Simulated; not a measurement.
# HF/3-21G run of GaF (SMILES [F][Ga])

Aim: the electronic atomisation energy of GaF at HF/3-21G, from 3 runs. 

The calculation is run with an electronic-structure code.

30 further runs of the same task are left out: 30 set aside as unsound or not needed.

## Step 1: The structure to begin with

GaF: 2 atoms, total charge 0, spin state singlet. As SMILES, `[F][Ga]`. Geometry: relaxed at PBE0-D4/def2-TZVP.

Bond lengths: F1–Ga2 1.787 Å.

## Step 2: The energy at HF/3-21G

Contents of input.yaml:

```yaml
basis:
  gaussian:
    orbitals: 3-21G-spherical.json
crystal:
  periodic: [false, false, false]
  atoms:
    - {symbol: F, position_ang: [0.000000, -0.000000, 0.006300]}
    - {symbol: Ga, position_ang: [-0.000000, 0.000000, 1.792850]}
hamiltonian:
  xc: hf
accuracy: high
output: {orbitals: {seedname: orbitals}}
```

The basis set 3-21G is read from a file made from the Basis Set Exchange's data (not shown).

Launch:

```sh
dft run input.yaml --threads 1 --pin off --max-ram 3480MiB --events-out events.jsonl --progress --plain --runs-dir runs
```

What it wrote:

```text
Warning: RAYON_NUM_THREADS=1 ignored (pool sized by the plan → 1); use --threads N
Functional definition: HF
  name "HF"
  exchange = exact_x
  correlation = 0
431 factors; integrals over basis functions are off by at most 4.8e-9 eV
mean field evaluation 1: about -54768.8374 eV, gradient 3.2e1 eV
mean field evaluation 2: about -54768.9127 eV, gradient 3.2e1 eV
mean field evaluation 4: about -54770.8231 eV, gradient 1.3e0 eV
mean field evaluation 8: about -54770.8435 eV, gradient 2.9e-1 eV
mean field evaluation 16: about -54770.8443 eV, gradient 1.8e-8 eV
mean field -54770.84426597 eV, -2012.7914017626 hartree, gradient 1.8e-8 eV, S^2 0.000000; 0 other end points of the search recorded, 0 dependent functions left out
reference -54770.84426597 eV, -2012.7914017626 hartree; 20, 20 occupied and 11, 11 virtual orbitals, 431 factors
Total energy: -54770.84426597 eV, -2012.7914017626 hartree
```

It took 0.16 s on 1 thread of Arm Neoverse V2, shared host.

## Step 3: The F atom, same level

Contents of in.yaml:

```yaml
crystal:
  periodic: [false, false, false]
  atoms:
    - {symbol: F, position_ang: [0.000000, 0.000000, 0.000000]}
basis:
  gaussian:
    orbitals: 3-21G.json
accuracy: high
hamiltonian:
  xc: hf
magnetization:
  spin_polarized: true
  initial_magnetization: 1
```

The basis set 3-21G is read from a file made from the Basis Set Exchange's data (not shown).

Launch:

```sh
dft run in.yaml --threads 1 --pin off --max-ram 3480MiB --events-out events.jsonl --progress --plain --runs-dir runs
```

What it wrote:

```text
Warning: RAYON_NUM_THREADS=1 ignored (pool sized by the plan → 1); use --threads N
Functional definition: HF
  name "HF"
  exchange = exact_x
  correlation = 0
42 factors; integrals over basis functions are off by at most 1.1e-8 eV
mean field evaluation 1: about -2689.6565 eV, gradient 4.1e0 eV
mean field evaluation 2: about -2689.6568 eV, gradient 4.1e0 eV
mean field evaluation 4: about -2689.7090 eV, gradient 3.8e-1 eV
mean field evaluation 8: about -2689.7097 eV, gradient 1.4e-7 eV
mean field evaluation 16: about -2689.7097 eV, gradient 2.7e-2 eV
mean field -2689.70972651 eV, -98.8450092986 hartree, gradient 5.0e-8 eV, S^2 0.750308; 0 other end points of the search recorded, 0 dependent functions left out
reference -2689.70972651 eV, -98.8450092986 hartree; 5, 4 occupied and 4, 5 virtual orbitals, 42 factors
Total energy: -2689.70972651 eV, -98.8450092986 hartree
```

Run time: 0.04 s. Hardware: 1 thread of Arm Neoverse V2, shared host.

## Step 4: The Ga atom

Contents of input.yaml:

```yaml
crystal:
  periodic: [false, false, false]
  atoms:
    - {symbol: Ga, position_ang: [0.000000, 0.000000, 0.000000]}
basis:
  gaussian:
    orbitals: 3-21G-spherical.json
total_charge: 0
magnetization:
  spin_polarized: true
  initial_magnetization: 1
hamiltonian:
  xc: hf
accuracy: high
```

The basis set 3-21G is read from a file made from the Basis Set Exchange's data (not shown).

Run the same way, it converges to -1913.79018 Eh (log not shown).

## Step 5: Outcome

At HF/3-21G:

| quantity | value |
| --- | --- |
| molecule: total energy | -2012.79140 Eh |
| molecule: HOMO energy | -9.39 eV |
| molecule: LUMO energy | 1.27 eV |
| molecule: HOMO–LUMO gap | 10.66 eV |
| F atom: total energy | -98.84501 Eh |
| F atom: ⟨S²⟩ | 0.750 |
| Ga atom: total energy | -1913.79018 Eh |
| Ga atom: ⟨S²⟩ | 0.750 |
| electronic atomisation energy | 4.251 eV |

Taking the molecule apart into free atoms costs 4.25 eV (98 kcal/mol), before zero-point energy and without spin-orbit coupling. Hartree–Fock lacks the correlation of the bonding pairs, which as a rule makes this value much too low; in minimal bases other errors can mask that. The basis has no polarisation functions, which makes bonds too weak.
